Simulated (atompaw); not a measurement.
# Gallium: generating and testing a PAW (atompaw) potential

Do these settings give a usable potential? It is generated, then checked for scattering, ghosts and hardness.

Program: atompaw 4.2.0.5. Reference atom: LDA (PW92), scalar-relativistic, spherical and spin-unpolarised. All values are calculated.

## 1. Starting point

The settings as typed:

```json
{
  "element": "gallium (Ga, Z = 31)",
  "type": "PAW",
  "frozen core": "[Ne]",
  "valence charge": "21",
  "reference configuration": "3s2 3p6 3d10 4s2 4p1",
  "partial waves": "3s (bound): rc 1.00 bohr; 4s (bound): rc 1.00 bohr; 3p (bound): rc 0.80 bohr; 4p (bound): rc 1.40 bohr; 3d (bound): rc 1.35 bohr; 3d channel at -1.05 Ry: rc 1.40 bohr",
  "local potential": "ultrasoft scheme with l = 3 at -0.5 Ry, radius 1.35 bohr",
  "core correction": "smooth core density matched at 0.80 bohr",
  "augmentation charge": "besselshape compensation charge, radius 1.35 bohr; PAW radius 1.40 bohr; waves and projectors: custom rrkj vanderbiltortho"
}
```

The nodes and maxima of the atom's own shells, from an earlier all-electron run, set the scale for the radii.

All-electron outer shells of the reference configuration (LDA (PW92), scalar-relativistic, ld1.x):

```csv
shell,level (eV),outermost node (bohr),outermost maximum (bohr)
2s,-1260.06,0.07,0.18
2p,-1098.21,–,0.15
3s,-147.44,0.27,0.56
3p,-98.66,0.24,0.56
3d,-19.41,–,0.53
4s,-9.17,0.81,1.87
4p,-2.73,0.87,2.53
```

## 2. Generating the potential

File Ga.input:

```
Ga 31
LDA-PW scalarrelativistic loggrid 1500 logderivrange -13 5 451
4 4 3 0 0 0
4 1 1
0 0 0
c
c
v
v
c
v
v
v
2
1.40 1.35 1.35 0.80
n
n
y
-1.05
n
custom rrkj vanderbiltortho besselshape
3 -0.5 ultrasoft
1.00
1.00
0.80
1.40
1.35
1.40
PWSCFOUT
UPFDX 0.0125d0 UPFXMIN -7.d0 UPFZMESH 31.d0
END
```

The run is started by

```bash
$ atompaw < Ga.input > Ga.log
```

Output in the file Ga (summary file):

```text
 Completed calculations for Ga (AE)

 Exchange-correlation type: LDA, Perdew-Wang correlation

 Radial integration grid is logarithmic 
 r0 =   2.7104631E-04 h =   8.4024356E-03   n =      1500 rmax =   8.0000000E+01

 Scalar relativistic calculation

 AEatom converged in  46 iterations
   nz     =  31.00
   delta  =       9.707675612396E-16

 All Electron Orbital energies:         
  n  l      occupancy      energy
  1  0      2.0000000E+00 -7.5047108E+02
  2  0      2.0000000E+00 -9.2612684E+01
  3  0      2.0000000E+00 -1.0836287E+01
  4  0      2.0000000E+00 -6.7400126E-01
  2  1      6.0000000E+00 -8.0716808E+01
  3  1      6.0000000E+00 -7.2513221E+00
  4  1      1.0000000E+00 -2.0087905E-01
  3  2      1.0000000E+01 -1.4263954E+00

 Total energy
   Total                    :    -3882.24393082663619

 ---
 Completed calculations for Ga (SC)

 Exchange-correlation type: LDA, Perdew-Wang correlation

 Radial integration grid is logarithmic 
 r0 =   2.7104631E-04 h =   8.4024356E-03   n =      1500 rmax =   8.0000000E+01

 Scalar relativistic calculation

 SCatom converged in   2 iterations
   nz     =  31.00
   delta  =       7.812548735237E-17

 Valence Electron Orbital energies:         
  n  l      occupancy      energy
   3  0      2.0000000E+00 -1.0836287E+01
   4  0      2.0000000E+00 -6.7400126E-01
   3  1      6.0000000E+00 -7.2513221E+00
   4  1      1.0000000E+00 -2.0087905E-01
   3  2      1.0000000E+01 -1.4263954E+00

 Total energy
   Total                    :    -3882.24393082998176
   Valence                  :     -612.45304625657946

 PAW parameters: 
       lmax =            2
         rc =    1.4053208903079972     
        irc =         1019
   rc_shape =    1.3588643764659030     
    rc_vloc =    1.3588643764659030     
    rc_core =   0.80024022936331507     
   Vloc: Non norm-conserving form with l= 3;e=  -5.0000E-01
   Projector type: RRKJ pseudization + Vanderbilt ortho.
   Bessel compensation charge shape zeroed at   1.3589E+00

 Number of basis functions     6
 No.   n  nodes  l      Energy         Cp coeff         Occ
  1    3    2    0   -0.1083629E+02  0.6839670E-01  0.2000000E+01
  2    4    3    0   -0.6740013E+00 -0.7092005E+01  0.2000000E+01
  3    3    1    1   -0.7251322E+01 -0.1054586E+00  0.6000000E+01
  4    4    2    1   -0.2008790E+00  0.1201398E+02  0.1000000E+01
  5    3    0    2   -0.1426395E+01  0.9786608E+02  0.1000000E+02
  6  999    1    2   -0.1050000E+01  0.8379414E+01  0.0000000E+00

 Eigenvalues of overlap operator (in the basis of projectors):
    1        2.42469106E-01
    2        2.48819545E-01
    3        5.17256601E-01
    4        6.42757183E+01
    5        1.45551698E+03
    6        1.15751615E+04

 Orbital leakage outside PAW augmentation regions
   orb  is_core?  %out_of_sphere
   1 0    T           0.00
   2 0    T           0.00
   3 0    F           0.90
   4 0    F          87.49
   2 1    T           0.00
   3 1    F           1.87
   4 1    F          95.95
   3 2    F           9.92

 Summary of PAW energies
   Total valence energy     :   -612.45305261327701
   Smooth energy            :    146.10878458490296
   One center               :   -758.56183719818000
   Smooth kinetic           :    148.83867439846375
   Vloc energy              :      1.48737630328280
   Smooth exch-corr         :    -30.35249169657373
   One-center xc            :   -114.85806360777367
```

Run time: 5.3 s. Hardware: 1 thread of Intel Xeon 6975P-C, shared host.

All-electron and pseudo partial waves u(r) = r·R(r), from the program's wave files:

| r (bohr) | 4s AE | 4s PS |
| --- | --- | --- |
| 0.054 | -0.0355 | -0.1293 |
| 0.108 | 0.1529 | -0.2502 |
| 0.162 | 0.1898 | -0.3553 |
| 0.215 | 0.1072 | -0.4370 |
| 0.269 | -0.0238 | -0.4944 |
| 0.323 | -0.1500 | -0.5240 |
| 0.377 | -0.2451 | -0.5259 |
| 0.431 | -0.3010 | -0.5026 |
| 0.485 | -0.3191 | -0.4579 |
| 0.538 | -0.3060 | -0.3979 |
| 0.592 | -0.2685 | -0.3252 |
| 0.646 | -0.2136 | -0.2456 |
| 0.700 | -0.1473 | -0.1631 |
| 0.754 | -0.0744 | -0.0808 |
| 0.808 | 0.0012 | -0.0004 |
| 0.862 | 0.0769 | 0.0769 |
| 0.915 | 0.1493 | 0.1494 |
| 0.969 | 0.2197 | 0.2197 |
| 1.023 | 0.2858 | 0.2858 |
| 1.077 | 0.3470 | 0.3470 |
| 1.131 | 0.4030 | 0.4030 |
| 1.185 | 0.4537 | 0.4537 |
| 1.238 | 0.4983 | 0.4983 |
| 1.292 | 0.5388 | 0.5388 |
| 1.346 | 0.5741 | 0.5741 |
| 1.400 | 0.6048 | 0.6048 |

## 3. Scattering by logarithmic derivatives

Taken from the files of the generation run. The phase is arctan(r·u′/u) with u = r·R, unwrapped, with energies in Ry. A pole is an energy at which the radial function vanishes at the test radius. The pseudo phase is shifted by a multiple of π to meet the all-electron one at the reference energy. Levels narrower than the energy grid can be missing from the poles. The last column is the largest difference on the grid between −1 and +1 Ry.

| channel | radius (bohr) | reference (Ry) | poles AE | poles PS | window around the reference with phases within 0.05 rad (Ry) | largest difference near zero (rad) |
| --- | --- | --- | --- | --- | --- | --- |
| s | 1.41 | -0.67 | -10.52 | -10.52 | the whole range | 0.003 |
| p | 1.41 | -0.20 | -6.79 | -6.79 | below 3.1 | 0.001 |
| d | 1.41 | -1.43 | -0.54 | -0.54 | below 4.5 | 0.001 |

Phases (rad) along the scan:

| E (Ry) | s AE | s PS | p AE | p PS |
| --- | --- | --- | --- | --- |
| -13.00 | 1.293 | 1.293 | 1.343 | 1.341 |
| -12.04 | 1.211 | 1.210 | 1.328 | 1.325 |
| -11.08 | -0.419 | -0.420 | 1.307 | 1.304 |
| -10.12 | -1.668 | -1.668 | 1.275 | 1.272 |
| -9.16 | -1.749 | -1.749 | 1.213 | 1.210 |
| -8.20 | -1.788 | -1.788 | 0.995 | 0.990 |
| -7.24 | -1.818 | -1.818 | -1.293 | -1.293 |
| -6.28 | -1.847 | -1.848 | -1.674 | -1.675 |
| -5.32 | -1.880 | -1.880 | -1.758 | -1.760 |
| -4.36 | -1.919 | -1.920 | -1.808 | -1.809 |
| -3.40 | -1.969 | -1.970 | -1.851 | -1.852 |
| -2.44 | -2.038 | -2.038 | -1.896 | -1.897 |
| -1.48 | -2.138 | -2.138 | -1.951 | -1.951 |
| -0.52 | -2.297 | -2.297 | -2.023 | -2.023 |
| 0.44 | -2.573 | -2.574 | -2.127 | -2.127 |
| 1.40 | -3.044 | -3.050 | -2.292 | -2.296 |
| 2.36 | -3.618 | -3.631 | -2.581 | -2.600 |
| 3.32 | -4.028 | -4.044 | -3.075 | -3.136 |
| 4.28 | -4.262 | -4.279 | -3.654 | -3.748 |

## 4. Cutoff and ghost test in a Bessel basis

This step uses the generator's waves and projectors in a separate script. Basis: spherical Bessel functions vanishing at 20 bohr, q² up to the cutoff; potential fixed at the reference.

All-electron valence levels (Ry): 3s -10.8363, 4s -0.6740, 3p -7.2513, 4p -0.2009, 3d -1.4264. The lowest levels of each channel (Ry) by cutoff; the last column sums, over occupied levels, occupation times the distance from the level at 400 Ry. A positive value at high cutoff is not a bound level.

| cutoff (Ry) | s #1 | s #2 | p #1 | p #2 | d #1 | f #1 | Σ f·Δε (mRy) |
| --- | --- | --- | --- | --- | --- | --- | --- |
| 8 | -8.0240 | -0.3823 | -0.1881 | 0.0287 | 0.0505 | 0.1046 | 63367.8 |
| 18 | -10.2264 | -0.5721 | -0.1998 | 0.0274 | 0.0503 | 0.1046 | 58500.0 |
| 30 | -10.7043 | -0.6313 | -0.3437 | -0.2004 | -0.8627 | 0.1046 | 47432.4 |
| 50 | -10.8317 | -0.6613 | -6.2563 | -0.2008 | -1.4215 | 0.1046 | 6053.9 |
| 80 | -10.8355 | -0.6725 | -7.1575 | -0.2009 | -1.4258 | 0.1046 | 573.1 |
| 120 | -10.8362 | -0.6739 | -7.2486 | -0.2009 | -1.4263 | 0.1046 | 16.7 |
| 140 | -10.8363 | -0.6739 | -7.2500 | -0.2009 | -1.4264 | 0.1046 | 7.4 |
| 180 | -10.8363 | -0.6740 | -7.2503 | -0.2009 | -1.4264 | 0.1046 | 5.3 |
| 230 | -10.8363 | -0.6740 | -7.2510 | -0.2009 | -1.4264 | 0.1046 | 1.0 |
| 300 | -10.8363 | -0.6740 | -7.2511 | -0.2009 | -1.4264 | 0.1046 | 0.6 |
| 400 | -10.8363 | -0.6740 | -7.2512 | -0.2009 | -1.4264 | 0.1046 | 0.0 |

The sum stays within 10 mRy from 140 Ry and within 1 mRy from 230 Ry. The sum leaves out empty levels, which can need more. Ghost test: no level below the all-electron spectrum of its channel (s, p, d, f tested).

## 5. Outcome

| quantity | value |
| --- | --- |
| cutoffs for 10 and 1 mRy, occupied levels | 140 Ry and 230 Ry |
| bound ghosts | none found |
| largest phase difference near zero energy, channels read | 0.003 rad |
| lowest eigenvalue of the overlap (Bessel basis) | 0.201 (s) |
| share of valence orbitals outside the PAW sphere | 3s 1 %, 4s 87 %, 3p 2 %, 4p 96 %, 3d 10 % |
| UPF file | written |

In words: It counts as very hard, with 140 Ry needed at the looser tolerance. The slowest occupied level is 3p: taken alone it needs 180 Ry to come within 1 mRy, against 90 Ry for 4s. The Bessel-basis test finds no level below the valence levels. Near zero energy the phases of the channels with partial waves agree within 0.003 rad. These are tests on the free atom; a crystal test is still owed.
